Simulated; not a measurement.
# Cd4Se3S: a trial structure relaxed, part 2 of 4

Where does this trial cell of Cd4Se3S go when cell and atoms are let free?

DFT PBE, scalar-relativistic, plane waves, PAW.

## (3) Rough relaxation on the coarse mesh

The input, input.yaml:

```yaml
crystal:
  lattice:
    - [5.89034734, 0.0, 0.0]
    - [0.0, 5.89034734, 0.0]
    - [0.0, 0.0, 5.89034734]
  atoms:
    - { symbol: Cd, position: [0.25, 0.75, 0.25] }
    - { symbol: Cd, position: [0.25, 0.25, 0.75] }
    - { symbol: Cd, position: [0.75, 0.75, 0.75] }
    - { symbol: Cd, position: [0.75, 0.25, 0.25] }
    - { symbol: Se, position: [0.5, 0.0, 0.0] }
    - { symbol: Se, position: [0.0, 0.0, 0.5] }
    - { symbol: Se, position: [0.0, 0.5, 0.0] }
    - { symbol: S, position: [0.5, 0.5, 0.5] }
basis:
  ecutwfc: 420
kpoints:
  mp_grid: { grid: [4, 4, 4] }
hamiltonian:
  xc: pbe
scf:
  occupations: { method: gaussian, width: 0.1 }
  lower_state_search: "off"
output:
  forces: true
  stress: true
  eigenvalues: true
relax:
  adjacent_minimum: "off"
  f_tol: 0.04
  max_steps: 70
  cell: { stress_tol: 0.4 }
```

Launch:

```
dft run input.yaml --threads 1 --pin off --max-ram 2560MiB --backend cpu --events-out ev --progress --plain --runs-dir out
```

The program printed:

```text
Warning: RAYON_NUM_THREADS=1 ignored (pool sized by the plan → 1); use --threads N
Engine: dft, x86_64-unknown-linux-gnu
Pseudopotentials: kind: paw
Pseudopotential: Cd, paw, valence charge 20, recommended cutoff 420 eV (normal), Cd.paw
Pseudopotential: Se, paw, valence charge 16, recommended cutoff 420 eV (normal), Se.paw
Pseudopotential: S, paw, valence charge 6, recommended cutoff 420 eV (normal), S.paw
Functional definition: PBE
  parameter kappa = 0.804
  parameter beta = 0.06672455060314922
  exchange = pbe_x(kappa = kappa, mu = beta*pi^2/3)
  correlation = pbe_c(beta = beta)
Crystal: 8 atoms, lattice volume = 204.373 Å³
Basis set: ecut = 420 eV, 3911 PW (Γ), exchange–correlation on 80×80×80 points (8 copies of the dense FFT grid, shifted against one another)
Bands: 81, of which v1, the nominal top of the filled ones, is band 67 counted from 1 (66 counted from 0)
Symmetry: 24 space group operations
Space group: P-43m (ITA 215), of the structure as read, at distance tolerance 5.9e-5 Å
k-points: 10 of 64 (time reversal used)
Non-local potential: Cd, projectors of the file, l = 0: 3, l = 1: 2, l = 2: 2, l = 3: 1
Non-local potential: Se, projectors of the file, l = 0: 2, l = 1: 2, l = 2: 3, l = 3: 1
Non-local potential: S, projectors of the file, l = 0: 2, l = 1: 2, l = 2: 2
PAW form: soft (Blöchl's): semilocal exchange-correlation on the pseudo side does not see the compensation charge
PAW one-centre angular grid: Cd, 590 points (default); XC on 64 Gauss nodes
PAW one-centre angular grid: Se, 590 points (default); XC on 64 Gauss nodes
PAW one-centre angular grid: S, 110 points (default); XC on 64 Gauss nodes
Initial density: superposition of atomic densities (neutral atoms: chi_scale 0, normalization atom), corrected by the library's trained network
Initial wavefunctions: pseudopotential atomic-orbital guess
Functional: x = pbe(κ = 0.804, μ = 0.2195149727645171), c = pbe(β = 0.06672455060314922)
SCF iter   1: F=—  HF=-50331.568709 eV  |F-HF|=—  |Δ(HF+E_count)|=         —  Δρ=7.72e-4  dr2=1.85e-3  ethr=1.77e-3  ⟨swp⟩=5.6  Hψ=2826  notcnv=0  defer=9
preconditioner: auto → Resta (q_TF=auto, 2.543 Å⁻¹)  ε∞=4.3  [insulator: Δε(μ)=0.868 eV  Ē_g=12.165 eV  σ=0.100 eV  W_gap=1.00  n_scr=56 (ndim 8)  ℏωp=22.0 eV  f_vac=0.170  D(μ)=0.00/eV (n_scr^D=0)  ε∞_Penn≈4.3]
SCF iter   2: F=—  HF=-50331.571799 eV  |F-HF|=—  |Δ(HF+E_count)|=   3.09e-3  Δρ=4.20e-4  dr2=6.13e-4  ethr=1.38e-6  ⟨swp⟩=2.7  Hψ=1527  notcnv=0  defer=9
SCF iter   3: F=—  HF=-50331.571825 eV  |F-HF|=—  |Δ(HF+E_count)|=   2.58e-5  Δρ=1.96e-4  dr2=6.75e-5  ethr=4.57e-7  ⟨swp⟩=2.0  Hψ=1092  notcnv=0  defer=9
SCF iter   4: F=—  HF=-50331.571789 eV  |F-HF|=—  |Δ(HF+E_count)|=   3.61e-5  Δρ=8.61e-5  dr2=1.65e-5  ethr=5.04e-8  ⟨swp⟩=2.0  Hψ=1260  notcnv=0  defer=9
SCF iter   5: F=—  HF=-50331.571805 eV  |F-HF|=—  |Δ(HF+E_count)|=   1.58e-5  Δρ=3.58e-5  dr2=3.34e-6  ethr=1.23e-8  ⟨swp⟩=2.0  Hψ=1092  notcnv=0  defer=9
SCF iter   6: F=—  HF=-50331.571809 eV  |F-HF|=—  |Δ(HF+E_count)|=   4.19e-6  Δρ=1.02e-5  dr2=2.32e-7  ethr=2.49e-9  ⟨swp⟩=2.0  Hψ=1242  notcnv=0  defer=9
SCF iter   7: F=-50331.571809 eV  HF=-50331.571809 eV  |F-HF|=3.82e-8  |Δ(HF+E_count)|=   1.75e-7  Δρ=3.35e-6  dr2=2.24e-8  ethr=7.46e-11  ⟨swp⟩=9.3  Hψ=3774  notcnv=0
SCF 1 converged in 7 iterations: F = -50331.571809 eV  dr2 = 2.24e-8
relax step   1: F+E_penalty+E_count = -50331.57180897 eV  Δ(F+E_penalty+E_count) = +0.000e0 eV  max|allowed force component| = 3.547e-1 eV/Å  Δτ_max = 0.0000 Å  P = +7.489 GPa  Ω = 204.373 Å³  (7 SCF iters, dr2 threshold 1.00e-7 eV, accepted)
Crystal: 8 atoms, lattice volume = 235.697 Å³
Basis set: ecut = 420 eV, 4625 PW (Γ), exchange–correlation on 80×80×80 points (8 copies of the dense FFT grid, shifted against one another)
Initial density: handed on by an earlier stage of this run
Initial wavefunctions: those handed on with the density
iter 1 solved again at ethr=1.13e-4 eV; its pass at ethr=3.10e-3 eV (dr2=1.52e-1 eV) is discarded
SCF iter   1: F=—  HF=-50332.191123 eV  |F-HF|=—  |Δ(HF+E_count)|=         —  Δρ=7.55e-3  dr2=1.51e-1  ethr=1.13e-4  ⟨swp⟩=1.9  Hψ=4537  notcnv=0
preconditioner: auto → Resta (q_TF=auto, 2.483 Å⁻¹)  ε∞=4.2  [insulator: Δε(μ)=0.600 eV  Ē_g=11.522 eV  σ=0.100 eV  W_gap=1.00  n_scr=56 (ndim 8)  ℏωp=20.5 eV  f_vac=0.220  D(μ)=0.00/eV (n_scr^D=0)  ε∞_Penn≈4.2]
SCF iter   2: F=—  HF=-50332.151568 eV  |F-HF|=—  |Δ(HF+E_count)|=   3.96e-2  Δρ=3.77e-3  dr2=2.98e-2  ethr=1.13e-4  ⟨swp⟩=2.5  Hψ=1168  notcnv=0
SCF iter   3: F=—  HF=-50332.147794 eV  |F-HF|=—  |Δ(HF+E_count)|=   3.77e-3  Δρ=1.05e-3  dr2=4.59e-3  ethr=2.22e-5  ⟨swp⟩=2.0  Hψ=1376  notcnv=0
SCF iter   4: F=—  HF=-50332.148940 eV  |F-HF|=—  |Δ(HF+E_count)|=   1.15e-3  Δρ=3.66e-4  dr2=5.46e-4  ethr=3.42e-6  ⟨swp⟩=2.0  Hψ=1384  notcnv=0
SCF iter   5: F=—  HF=-50332.149190 eV  |F-HF|=—  |Δ(HF+E_count)|=   2.50e-4  Δρ=1.74e-4  dr2=1.10e-4  ethr=4.07e-7  ⟨swp⟩=2.0  Hψ=1321  notcnv=0
SCF iter   6: F=—  HF=-50332.149300 eV  |F-HF|=—  |Δ(HF+E_count)|=   1.10e-4  Δρ=7.80e-5  dr2=1.51e-5  ethr=8.21e-8  ⟨swp⟩=2.0  Hψ=1321  notcnv=0
SCF iter   7: F=—  HF=-50332.149340 eV  |F-HF|=—  |Δ(HF+E_count)|=   3.99e-5  Δρ=1.98e-5  dr2=1.19e-6  ethr=1.12e-8  ⟨swp⟩=2.0  Hψ=1380  notcnv=0
SCF iter   8: F=-50332.149344 eV  HF=-50332.149343 eV  |F-HF|=1.71e-7  |Δ(HF+E_count)|=   3.75e-6  Δρ=6.49e-6  dr2=1.16e-7  ethr=5.97e-10  ⟨swp⟩=8.9  Hψ=3911  notcnv=0
SCF 2 converged in 8 iterations: F = -50332.149344 eV  dr2 = 1.16e-7
relax step   2: F+E_penalty+E_count = -50332.14934358 eV  Δ(F+E_penalty+E_count) = -5.775e-1 eV  max|allowed force component| = 9.066e-2 eV/Å  Δτ_max = 0.0818 Å  P = -1.055 GPa  Ω = 235.697 Å³  energy of the carried Pulay correction = -6.504e-3 eV  (8 SCF iters, dr2 threshold 8.00e-7 eV, accepted)
Crystal: 8 atoms, lattice volume = 231.398 Å³
Basis set: ecut = 420 eV, 4553 PW (Γ), exchange–correlation on 80×80×80 points (8 copies of the dense FFT grid, shifted against one another)
iter 1 solved again at ethr=3.58e-6 eV; its pass at ethr=3.10e-3 eV (dr2=4.80e-3 eV) is discarded
SCF iter   1: F=—  HF=-50332.175951 eV  |F-HF|=—  |Δ(HF+E_count)|=         —  Δρ=1.56e-3  dr2=4.87e-3  ethr=3.58e-6  ⟨swp⟩=2.0  Hψ=4131  notcnv=0
preconditioner: auto → Resta (q_TF=auto, 2.491 Å⁻¹)  ε∞=4.2  [insulator: Δε(μ)=0.579 eV  Ē_g=11.625 eV  σ=0.100 eV  W_gap=1.00  n_scr=56 (ndim 8)  ℏωp=20.7 eV  f_vac=0.200  D(μ)=0.00/eV (n_scr^D=0)  ε∞_Penn≈4.2]
SCF iter   2: F=—  HF=-50332.174556 eV  |F-HF|=—  |Δ(HF+E_count)|=   1.39e-3  Δρ=7.35e-4  dr2=8.76e-4  ethr=3.58e-6  ⟨swp⟩=2.4  Hψ=1112  notcnv=0
SCF iter   3: F=—  HF=-50332.174373 eV  |F-HF|=—  |Δ(HF+E_count)|=   1.82e-4  Δρ=1.95e-4  dr2=1.29e-4  ethr=6.54e-7  ⟨swp⟩=2.7  Hψ=1437  notcnv=0
SCF iter   4: F=—  HF=-50332.174390 eV  |F-HF|=—  |Δ(HF+E_count)|=   1.69e-5  Δρ=6.86e-5  dr2=2.45e-5  ethr=9.64e-8  ⟨swp⟩=2.0  Hψ=1320  notcnv=0
SCF iter   5: F=—  HF=-50332.174393 eV  |F-HF|=—  |Δ(HF+E_count)|=   2.99e-6  Δρ=3.00e-5  dr2=2.34e-6  ethr=1.83e-8  ⟨swp⟩=2.0  Hψ=1351  notcnv=0
SCF iter   6: F=-50332.174397 eV  HF=-50332.174397 eV  |F-HF|=6.97e-7  |Δ(HF+E_count)|=   3.21e-6  Δρ=1.18e-5  dr2=3.90e-7  ethr=5.97e-10  ⟨swp⟩=7.7  Hψ=3669  notcnv=0
SCF 3 converged in 6 iterations: F = -50332.174397 eV  dr2 = 3.90e-7
relax step   3: F+E_penalty+E_count = -50332.17439731 eV  Δ(F+E_penalty+E_count) = -2.505e-2 eV  max|allowed force component| = 6.881e-3 eV/Å  Δτ_max = 0.0185 Å  P = -0.245 GPa  Ω = 231.398 Å³  energy of the carried Pulay correction = -5.699e-3 eV  (6 SCF iters, dr2 threshold 8.00e-7 eV, accepted)
Basis set: ecut = 420 eV, 4553 PW (Γ), exchange–correlation on 90×90×90 points (8 copies of the dense FFT grid, shifted against one another)
Initial wavefunctions: pseudopotential atomic-orbital guess (no wavefunctions were taken with the density)
iter 1 solved again at ethr=2.01e-7 eV; its pass at ethr=3.10e-3 eV (dr2=2.70e-4 eV) is discarded
SCF iter   1: F=—  HF=-50332.136368 eV  |F-HF|=—  |Δ(HF+E_count)|=         —  Δρ=8.56e-4  dr2=7.07e-5  ethr=2.01e-7  ⟨swp⟩=3.0  Hψ=4824  notcnv=0
preconditioner: auto → Resta (q_TF=auto, 2.491 Å⁻¹)  ε∞=4.2  [insulator: Δε(μ)=0.593 eV  Ē_g=11.623 eV  σ=0.100 eV  W_gap=1.00  n_scr=56 (ndim 8)  ℏωp=20.7 eV  f_vac=0.202  D(μ)=0.00/eV (n_scr^D=0)  ε∞_Penn≈4.2]
SCF iter   2: F=—  HF=-50332.167415 eV  |F-HF|=—  |Δ(HF+E_count)|=   3.10e-2  Δρ=4.31e-4  dr2=1.36e-5  ethr=5.28e-8  ⟨swp⟩=2.0  Hψ=1170  notcnv=0
SCF iter   3: F=—  HF=-50332.178233 eV  |F-HF|=—  |Δ(HF+E_count)|=   1.08e-2  Δρ=8.97e-5  dr2=8.89e-7  ethr=1.02e-8  ⟨swp⟩=2.0  Hψ=1170  notcnv=0
SCF iter   4: F=—  HF=-50332.178643 eV  |F-HF|=—  |Δ(HF+E_count)|=   4.10e-4  Δρ=1.14e-5  dr2=1.14e-7  ethr=6.63e-10  ⟨swp⟩=2.0  Hψ=1320  notcnv=0
SCF iter   5: F=—  HF=-50332.178649 eV  |F-HF|=—  |Δ(HF+E_count)|=   6.01e-6  Δρ=2.61e-6  dr2=3.10e-8  ethr=8.50e-11  ⟨swp⟩=2.0  Hψ=1320  notcnv=0
SCF iter   6: F=—  HF=-50332.178649 eV  |F-HF|=—  |Δ(HF+E_count)|=   6.06e-8  Δρ=1.12e-6  dr2=6.48e-9  ethr=2.32e-11  ⟨swp⟩=2.0  Hψ=1154  notcnv=0
SCF iter   7: F=-50332.178649 eV  HF=-50332.178649 eV  |F-HF|=1.03e-9  |Δ(HF+E_count)|=   7.76e-9  Δρ=3.86e-7  dr2=6.47e-10  ethr=3.82e-12  ⟨swp⟩=4.4  Hψ=2226  notcnv=0
SCF 4 converged in 7 iterations: F = -50332.178649 eV  dr2 = 6.47e-10
relax step   4: F+E_penalty+E_count = -50332.17864864 eV  Δ(F+E_penalty+E_count) = -4.251e-3 eV  max|allowed force component| = 6.833e-3 eV/Å  Δτ_max = 0.0000 Å  P = -0.260 GPa  Ω = 231.398 Å³  stress off target by 2.60e-1 GPa  SCF on the basis re-selected at this cell (its energy is not comparable with the rows above)  (7 SCF iters)
basis re-selected at this cell: Δ(F+E_penalty+E_count) = -4.251e-3 eV, ΔP = -0.015 GPa vs the last step (what re-selecting the basis moved, of the pressure what is left beyond the Pulay correction that the steps carried, after the strain that the cell walked since its last selection, with what the two solves' SCF thresholds leave and, on support functions, any second-order correction that the steps lacked; it is no measure of the basis error at this ecutwfc). The dense FFT grid was sized anew with the basis: this SCF ran on 45×45×45 points, the steps before it on 40×40×40, so part of this shift can come from that change (see relax.cell in the input reference). This SCF's stress stands 2.60e-1 GPa from its target on what of the cell is left free (relax.cell.stress_tol is 4.00e-1 GPa) and its largest allowed force component is 6.83e-3 eV/Å (relax.f_tol is 4.00e-2 eV/Å): within both
SCF converged after 7 iterations
Free energy (F): -50332.178649 eV
Harris-Foulkes:  -50332.178649 eV  (|F-HF|=1.03e-9)
Internal energy: -50332.178648 eV  (E = F + TS)
E sigma→0 (E₀):  -50332.178648 eV
Entropy (-TS):   -0.000001 eV (-0.000 meV/atom)
Fermi energy:    6.857875 eV
--- Per-component energies (eV) ---
  E_band       = -3267.535774
  E_kinetic    = 2478.639062
  E_local      = -23806.760077  (includes V_loc(G=0)·N_el)
  E_nonlocal   = -1624.246028
  E_hartree    = 11230.575442
  E_xc         = -1114.670083
  E_vxc        = -1265.664111  (∫ρ·V_xc dr)
  E_paw        = -22668.642062  (= ΣΔE_a)
  E_vpaw       = -1510.654588  (= ΣTr[D̂ρ^β])
  E_aug_tail   = -0.001855  (compensation charges beyond the density's cutoff)
  E_ewald      = -14827.073046
  E_smearing   = -0.000001  (= −TS)
  E_closure    = 0.000000  (closes the sum)
  Σ components = -50332.178649   (vs F -50332.178649, Δ=0.00e0)
--- Forces (eV/Å), atoms counted from 1 ---
  atom   1  Cd    -0.00683315     0.00683315    -0.00683315
  atom   2  Cd    -0.00683315    -0.00683315     0.00683315
  atom   3  Cd     0.00683315     0.00683315     0.00683315
  atom   4  Cd     0.00683315    -0.00683315    -0.00683315
  atom   5  Se     0.00000000     0.00000000    -0.00000000
  atom   6  Se     0.00000000    -0.00000000    -0.00000000
  atom   7  Se     0.00000000    -0.00000000    -0.00000000
  atom   8  S      0.00000000    -0.00000000    -0.00000000
  max |Σ_I F_I| component: 1.53e-17 eV/Å
--- Stress (GPa, compression-positive) ---
       -0.260325       0.000000      -0.000000
        0.000000      -0.260325       0.000000
       -0.000000       0.000000      -0.260325
  P = ⅓ Tr σ = -0.2603 GPa (-2.603 kbar)
--- Band table (eV; the first three rows and the last of 10) ---
  k-point 0: bands = ["-94.9124", "-94.9124", "-94.9124", "-94.9124", "-55.9871", "-55.9871", "-55.9869", "-55.9869", "-55.9869", "-55.9869", "-55.9869", "-55.9869", "-55.9711", "-55.9709", "-55.9709", "-55.9709", "-39.9235", "-39.9235", "-39.9235", "-39.9205", "-39.9205", "-39.9205", "-39.9124", "-39.9124", "-39.9124", "-39.9123", "-39.9123", "-39.9123", "-39.9061", "-39.9060", "-39.9060", "-5.6755", "-5.2422", "-5.2422", "-5.2088", "-1.1599", "-1.1599", "-1.1599", "-0.9840", "-0.9840", "-0.9840", "-0.9313", "-0.9313", "-0.9313", "-0.9131", "-0.9131", "-0.9131", "-0.8255", "-0.8255", "-0.7703", "-0.7703", "-0.7703", "-0.5163", "-0.5163", "-0.4533", "2.7482", "2.7482", "2.7482", "4.7851", "4.7851", "4.7851", "4.9556", "4.9556", "4.9556", "6.5550", "6.5550", "6.5550", "7.1430", "9.7799", "9.7799", "10.0928", "10.3689", "10.3689", "10.3689", "12.6283", "12.6283", "12.6283", "15.2722", "15.2722", "15.2722", "16.4271"]
  k-point 1: bands = ["-94.9124", "-94.9124", "-94.9124", "-94.9124", "-55.9871", "-55.9870", "-55.9869", "-55.9869", "-55.9869", "-55.9869", "-55.9869", "-55.9869", "-55.9711", "-55.9709", "-55.9709", "-55.9709", "-39.9235", "-39.9235", "-39.9235", "-39.9205", "-39.9205", "-39.9205", "-39.9124", "-39.9124", "-39.9124", "-39.9123", "-39.9123", "-39.9123", "-39.9061", "-39.9060", "-39.9060", "-5.6108", "-5.2986", "-5.2427", "-5.2166", "-1.1295", "-1.1295", "-1.1190", "-0.9881", "-0.9881", "-0.9771", "-0.9701", "-0.9612", "-0.9612", "-0.9421", "-0.8941", "-0.8941", "-0.8353", "-0.8177", "-0.7862", "-0.7862", "-0.7783", "-0.6481", "-0.4520", "-0.4175", "2.7939", "2.7939", "3.1578", "4.6319", "4.6757", "4.6757", "4.7708", "5.0913", "5.0913", "5.4019", "6.2626", "6.2626", "8.4143", "10.0314", "10.4195", "10.5009", "10.6846", "10.8293", "10.8293", "11.9498", "13.0709", "13.0709", "14.4931", "14.7887", "14.7887", "14.9173"]
  k-point 2: bands = ["-94.9124", "-94.9124", "-94.9124", "-94.9124", "-55.9870", "-55.9870", "-55.9870", "-55.9870", "-55.9869", "-55.9869", "-55.9869", "-55.9869", "-55.9710", "-55.9709", "-55.9709", "-55.9709", "-39.9235", "-39.9235", "-39.9235", "-39.9205", "-39.9205", "-39.9205", "-39.9124", "-39.9123", "-39.9123", "-39.9123", "-39.9123", "-39.9123", "-39.9061", "-39.9060", "-39.9060", "-5.4660", "-5.4411", "-5.2432", "-5.2186", "-1.0613", "-1.0613", "-1.0389", "-1.0389", "-1.0215", "-1.0013", "-0.9962", "-0.9877", "-0.9877", "-0.9668", "-0.8540", "-0.8540", "-0.8427", "-0.8172", "-0.8172", "-0.8154", "-0.8024", "-0.7936", "-0.3946", "-0.3710", "2.8463", "2.8463", "4.0797", "4.1268", "4.5127", "4.5127", "4.5896", "4.6042", "5.5059", "5.5059", "5.7548", "5.7548", "9.6930", "9.7628", "10.8945", "10.9712", "11.3950", "11.3950", "11.8261", "11.8477", "13.0417", "13.0866", "14.0283", "14.0283", "14.2014", "14.2014"]
  k-point 9: bands = ["-94.9124", "-94.9124", "-94.9124", "-94.9124", "-55.9871", "-55.9871", "-55.9871", "-55.9869", "-55.9869", "-55.9869", "-55.9869", "-55.9869", "-55.9711", "-55.9709", "-55.9709", "-55.9709", "-39.9236", "-39.9235", "-39.9235", "-39.9205", "-39.9205", "-39.9205", "-39.9124", "-39.9124", "-39.9124", "-39.9123", "-39.9123", "-39.9123", "-39.9060", "-39.9060", "-39.9060", "-5.3497", "-5.3497", "-5.3497", "-5.3001", "-1.0844", "-1.0844", "-1.0844", "-1.0751", "-1.0751", "-1.0751", "-1.0582", "-1.0582", "-0.8055", "-0.8055", "-0.8030", "-0.8030", "-0.8030", "-0.7994", "-0.7994", "-0.7994", "-0.5732", "-0.5732", "-0.5732", "-0.4970", "2.4343", "2.4343", "2.4343", "2.6466", "5.6573", "5.6573", "5.6573", "5.9622", "5.9622", "5.9622", "6.0531", "6.0531", "8.8579", "9.0467", "9.0467", "9.0467", "12.9490", "12.9490", "13.1584", "13.1584", "13.1584", "13.1612", "13.1612", "13.1612", "13.6221", "13.6221"]
--- Relaxed structure (3 steps of the walk, 3 accepted, 1 SCFs on fresh bases) ---
  F+E_penalty+E_count = -50332.17864864 eV   max|allowed force component| = 6.833e-3 eV/Å   (the final SCF, on the basis selected at the relaxed cell)
  cell:  # Å, volume = 231.3976 Å³
    - [6.13931098610063, 2.311115933264683e-33, -7.318533788671495e-33]
    - [1.2839532962581571e-33, 6.13931098610063, 5.2642085146584444e-33]
    - [-7.318533788671495e-33, 6.034580492413339e-33, 6.13931098610063]
  atoms:
    - { symbol: Cd, position: [0.25620183844591254, 0.7437981615540875, 0.25620183844591254] }
    - { symbol: Cd, position: [0.25620183844591254, 0.25620183844591254, 0.7437981615540875] }
    - { symbol: Cd, position: [0.7437981615540875, 0.7437981615540875, 0.7437981615540875] }
    - { symbol: Cd, position: [0.7437981615540875, 0.25620183844591254, 0.25620183844591254] }
    - { symbol: Se, position: [0.5, -5.521926517590579e-19, -3.681284345060402e-19] }
    - { symbol: Se, position: [-6.258183386602654e-19, -5.521926517590579e-19, 0.5] }
    - { symbol: Se, position: [-6.258183386602657e-19, 0.5, -3.6812843450603686e-19] }
    - { symbol: S, position: [0.5, 0.5, 0.5] }
```

Run time: 65 s. Hardware: 1 thread of AMD EPYC 7R43 (Zen 3), shared host; peak memory 0.58 GiB.

Step by step:

| step | E - E(step 1) (eV/cell) | largest force component (eV/Å) | pressure (GPa) | volume (Å³) |
| --- | --- | --- | --- | --- |
| 1 | 0.0000 | 0.3547 | 7.49 | 204.37 |
| 2 | -0.5775 | 0.0907 | -1.06 | 235.70 |
| 3 | -0.6026 | 0.0069 | -0.24 | 231.40 |
| 4 | -0.6068 | 0.0068 | -0.26 | 231.40 |

Step 1 is the start. Step 4 repeats the geometry before it on a plane-wave basis chosen anew for that cell, so its energy need not be comparable with the rows above.

|  | before | after | change |
| --- | --- | --- | --- |
| a (Å) | 5.890 | 6.139 | +4.2 % |
| b (Å) | 5.890 | 6.139 | +4.2 % |
| c (Å) | 5.890 | 6.139 | +4.2 % |
| volume (Å³/atom) | 25.55 | 28.92 | +13.2 % |
| shortest distance (Å) | 2.551 | 2.592 | +1.6 % |
| space group (0.01 Å) | P-43m | P-43m | same |

Forces and stress were held to the start's 24 operations: a distortion of lower symmetry was not tested.

[end of part 2 of 4]
